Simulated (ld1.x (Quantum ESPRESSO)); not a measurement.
# Fr: generating and testing a TM potential

Do these settings give a usable potential? It is generated, then checked for transferability, scattering, ghosts and hardness.

The numbers are computed with ld1.x (Quantum ESPRESSO) 7.5 (PBE, scalar-relativistic, spin-unpolarised reference atom).

### 1 The design

The settings as typed:

- element: francium (Fr, Z = 87)
- type: norm-conserving Troullier–Martins (Kleinman–Bylander form)
- frozen core: [Xe] 4f14 5d10
- valence charge: 9
- reference configuration: 6s2 6p6 6d0 7s0.75 7p0 (charge +0.25)
- partial waves: 6s (bound): rc 2.85 bohr; 6p (bound): rc 3.85 bohr; 6d (bound, empty): rc 4.20 bohr; 5f channel at 0.1 Ry: rc 3.95 bohr
- occupied shells without a wave: 7s
- local potential: all-electron potential smoothed inside 4.20 bohr (lloc = -2)
- core correction: Bessel-smoothed model core inside 2.95 bohr

An earlier all-electron run gives the scale for the radii.

All-electron outer shells of the reference configuration (PBE, scalar-relativistic, ld1.x):

| shell | level (eV) | outermost node (bohr) | outermost maximum (bohr) |
| --- | --- | --- | --- |
| 5p | -144.74 | 0.44 | 0.79 |
| 5d | -58.82 | 0.47 | 0.90 |
| 6s | -29.65 | 0.88 | 1.58 |
| 6p | -13.39 | 1.01 | 1.93 |
| 7s | -3.06 | 2.12 | 4.47 |
| 7p | -1.28 | 2.79 | 6.66 |
| 6d | -1.05 | 1.28 | 3.89 |

### 2 Generating the potential

File Fr.in:

```
 &input
   title='Fr', zed=87., rel=1, dft='PBE', iswitch=3,
   config='[Rn] 5f-2 6d0 7s0.75 7p0',
   nld=4, rlderiv=4.55, eminld=-4.0, emaxld=5.0, deld=0.02
 /
 &inputp
   pseudotype=2, tm=.true., lloc=-2, rcloc=4.20,
   nlcc=.true., new_core_ps=.true., rcore=2.95,
   file_pseudopw='Fr.UPF', file_wfcaegen='ae.wfc', file_wfcncgen='nc.wfc', file_beta='beta', file_chi='chi'
 /
4
6S  1  0   2.00   0.00  2.85  2.85  0.0
6P  2  1   6.00   0.00  3.85  3.85  0.0
6D  3  2   0.00   0.00  4.20  4.20  0.0
5F  4  3  -2.00   0.10  3.95  3.95  0.0
 &test
   configts(1)='6s2 6p6 6d0 7s0.75 7p0'
 /
```

Command:

```sh
$ ld1.x < Fr.in > Fr.out
```

The output, Fr.out (without the banner and most projector matrices):

```text
     Program LD1 v.7.5
     --------------------------- All-electron run ----------------------------

     Fr
     scalar relativistic calculation

     atomic number is 87.00
     dft =PBE   lsd =0 sic =0 latt =0  beta=0.20 tr2=1.0E-14
     Exchange-correlation= PBE
                           (   1   4   3   4   0   0   0)
     mesh =1287 r(mesh) = 100.39294 a.u. xmin = -7.00 dx = 0.01250
     1 Ry =  13.60569312 eV, c = 137.03599908

     n l     nl                  e(Ry)          e(Ha)          e(eV)
     1 0     1S 1( 2.00)     -7454.3438     -3727.1719   -101421.5147
     2 0     2S 1( 2.00)     -1363.7329      -681.8665    -18554.5314
     2 1     2P 1( 6.00)     -1152.2106      -576.1053    -15676.6239
     3 0     3S 1( 2.00)      -336.4584      -168.2292     -4577.7502
     3 1     3P 1( 6.00)      -276.8741      -138.4370     -3767.0640
     4 0     4S 1( 2.00)       -81.4712       -40.7356     -1108.4716
     4 1     4P 1( 6.00)       -61.9785       -30.9892      -843.2603
     3 2     3D 1(10.00)      -220.8597      -110.4298     -3004.9492
     5 0     5S 1( 2.00)       -16.3890        -8.1945      -222.9832
     5 1     5P 1( 6.00)       -10.6383        -5.3191      -144.7414
     4 2     4D 1(10.00)       -40.9071       -20.4535      -556.5693
     6 0     6S 1( 2.00)        -2.1793        -1.0896       -29.6504
     5 2     5D 1(10.00)        -4.3230        -2.1615       -58.8170
     4 3     4F 1(14.00)       -18.0346        -9.0173      -245.3728
     6 1     6P 1( 6.00)        -0.9842        -0.4921       -13.3913
     6 2     6D 1( 0.00)        -0.0770        -0.0385        -1.0475
     7 0     7S 1( 0.75)        -0.2247        -0.1124        -3.0578
     7 1     7P 1( 0.00)        -0.0938        -0.0469        -1.2769

     final scf error:  1.8E-16 reached in  26 iterations

     Etot =  -48517.160668 Ry,  -24258.580334 Ha, -660109.599250 eV

     Ekin =   55907.723736 Ry,   27953.861868 Ha,  760663.332353 eV
     Encl = -121912.060622 Ry,  -60956.030311 Ha,-1658698.084808 eV
     Eh   =   18342.877036 Ry,    9171.438518 Ha,  249567.555944 eV
     Exc  =    -855.700818 Ry,    -427.850409 Ha,  -11642.402739 eV

     normalization and overlap integrals

     s(1S/1S) =  1.000000  <r> =   0.0148  <r2> =    0.0003  r(max) =   0.0090
     s(2S/2S) =  1.000000  <r> =   0.0622  <r2> =    0.0046  r(max) =   0.0528
     s(2P/2P) =  1.000000  <r> =   0.0572  <r2> =    0.0040  r(max) =   0.0443
     s(3S/3S) =  1.000000  <r> =   0.1604  <r2> =    0.0295  r(max) =   0.1491
     s(3P/3P) =  1.000000  <r> =   0.1635  <r2> =    0.0310  r(max) =   0.1491
     s(4S/4S) =  1.000000  <r> =   0.3501  <r2> =    0.1382  r(max) =   0.3317
     s(4P/4P) =  1.000000  <r> =   0.3751  <r2> =    0.1597  r(max) =   0.3531
     s(3D/3D) =  1.000000  <r> =   0.1484  <r2> =    0.0258  r(max) =   0.1220
     s(5S/5S) =  1.000000  <r> =   0.7497  <r2> =    0.6284  r(max) =   0.7023
     s(5P/5P) =  1.000000  <r> =   0.8475  <r2> =    0.8070  r(max) =   0.7859
     s(4D/4D) =  1.000000  <r> =   0.3914  <r2> =    0.1764  r(max) =   0.3576
     s(6S/6S) =  1.000000  <r> =   1.7619  <r2> =    3.4815  r(max) =   1.5826
     s(5D/5D) =  1.000000  <r> =   1.0341  <r2> =    1.2213  r(max) =   0.9018
     s(4F/4F) =  1.000000  <r> =   0.3972  <r2> =    0.1863  r(max) =   0.3156
     s(6P/6P) =  1.000000  <r> =   2.2552  <r2> =    5.7735  r(max) =   1.9330
     s(6D/6D) =  1.000000  <r> =   5.8087  <r2> =   41.8218  r(max) =   3.8927
     s(7S/7S) =  1.000000  <r> =   5.2813  <r2> =   31.6786  r(max) =   4.4664
     s(7P/7P) =  1.000000  <r> =   7.8244  <r2> =   69.4688  r(max) =   6.6631

     ------------------------ End of All-electron run ------------------------

     --------------------- Generating NC pseudopotential ---------------------

      Generating local potential from pseudized AE potential:
      Matching radius rcloc =   4.2000
      Enforcing V''(0)=0 (lloc=-2)

      Local pseudo, rcloc= 4.196 Estimated cut-off energy=     1.83 Ry

      Computing core charge for nlcc:

       r > 2.96 : true rho core
      Core charge pseudized with two Bessel functions
      Integrated core pseudo-charge :   0.45

      Wfc   6S  rcut= 2.884  Using Troullier-Martins method

      Wfc   6P  rcut= 3.893  Using Troullier-Martins method

      Wfc   6D  rcut= 4.196  Using Troullier-Martins method

      Wfc   5F  rcut= 3.991  Using Troullier-Martins method

     ------------------- End of pseudopotential generation -------------------

     [... the all-electron block is printed once more ...]


     Computing logarithmic derivative in   4.55107

       Warning: n=1, l=0 expected 0 nodes, found 1
       Setting wfc to zero for this iteration
       (This warning will only be printed once per wavefunction)

     Computing logarithmic derivative in   4.55107
     Computing the partial wave expansion
     R is outside the sphere for l=    0 j= 0.00
     R is outside the sphere for l=    1 j= 0.00
     R is outside the sphere for l=    2 j= 0.00
     R is outside the sphere for l=    3 j= 0.00

     ---------------------- Testing the pseudopotential ----------------------

     Fr
     scalar relativistic calculation

     atomic number is 87.00   valence charge is  9.00
     dft =PBE   lsd =0 sic =0 latt =0  beta=0.20 tr2=1.0E-14
     mesh =1287 r(mesh) = 100.39294 xmin = -7.00 dx = 0.01250

     n l     nl             e AE (Ry)        e PS (Ry)    De AE-PS (Ry)
     1 0     6S   1( 2.00)       -2.17926       -2.17926       -0.00000
     2 1     6P   1( 6.00)       -0.98424       -0.98424       -0.00000
     3 2     6D   1( 0.00)       -0.07699       -0.07699       -0.00000
     2 0     7S   1( 0.75)       -0.22475       -0.19940       -0.02535  !
     3 1     7P   1( 0.00)       -0.09385       -0.09087       -0.00298

     eps = 4.4E-15  iter = 26

     Etot =  -48517.160668 Ry,  -24258.580334 Ha, -660109.599250 eV
     Etotps =   -38.659687 Ry,     -19.329844 Ha,    -525.991843 eV

     Ekin =       8.441308 Ry,       4.220654 Ha,     114.849851 eV
     Encl =     -60.897567 Ry,     -30.448783 Ha,    -828.553606 eV
     Ehrt =      30.013762 Ry,      15.006881 Ha,     408.358036 eV
     Ecxc =      -5.667734 Ry,      -2.833867 Ha,     -77.113443 eV
     (Ecc =       0.034600 Ry,       0.017300 Ha,       0.470754 eV)
     Epseu=     -10.549457 Ry,      -5.274729 Ha,    -143.532680 eV

     ---------------------- End of pseudopotential test ----------------------
```

It took 4.4 s on 1 thread, shared host. (Generation and the later configuration tests together.)

All-electron and pseudo partial waves u(r) = r·R(r), from the program's wave files:

| r (bohr) | 6d AE | 6d PS | 6p AE | 6p PS |
| --- | --- | --- | --- | --- |
| 0.210 | 0.0468 | 0.0006 | 0.1046 | 0.0223 |
| 0.420 | 0.0301 | 0.0048 | 0.0204 | 0.0863 |
| 0.630 | -0.1101 | 0.0157 | -0.3761 | 0.1838 |
| 0.840 | -0.1438 | 0.0351 | -0.2651 | 0.3026 |
| 1.050 | -0.0935 | 0.0635 | 0.0712 | 0.4277 |
| 1.260 | -0.0104 | 0.1002 | 0.3899 | 0.5438 |
| 1.470 | 0.0762 | 0.1428 | 0.6105 | 0.6377 |
| 1.680 | 0.1540 | 0.1882 | 0.7308 | 0.7006 |
| 1.890 | 0.2190 | 0.2332 | 0.7730 | 0.7288 |
| 2.100 | 0.2710 | 0.2748 | 0.7615 | 0.7240 |
| 2.310 | 0.3115 | 0.3110 | 0.7169 | 0.6920 |
| 2.520 | 0.3421 | 0.3407 | 0.6542 | 0.6405 |
| 2.730 | 0.3647 | 0.3636 | 0.5840 | 0.5777 |
| 2.940 | 0.3810 | 0.3805 | 0.5130 | 0.5106 |
| 3.150 | 0.3924 | 0.3922 | 0.4452 | 0.4445 |
| 3.360 | 0.3998 | 0.3998 | 0.3829 | 0.3828 |
| 3.570 | 0.4043 | 0.4043 | 0.3270 | 0.3270 |
| 3.780 | 0.4064 | 0.4064 | 0.2777 | 0.2777 |
| 3.990 | 0.4067 | 0.4067 | 0.2348 | 0.2348 |
| 4.200 | 0.4054 | 0.4054 | 0.1978 | 0.1978 |
| 4.410 | 0.4029 | 0.4029 | 0.1662 | 0.1662 |
| 4.620 | 0.3993 | 0.3993 | 0.1393 | 0.1393 |
| 4.830 | 0.3949 | 0.3949 | 0.1165 | 0.1165 |
| 5.040 | 0.3898 | 0.3898 | 0.0972 | 0.0972 |
| 5.250 | 0.3839 | 0.3839 | 0.0810 | 0.0810 |
| 5.460 | 0.3775 | 0.3775 | 0.0674 | 0.0674 |

[end of part 1 of 2]
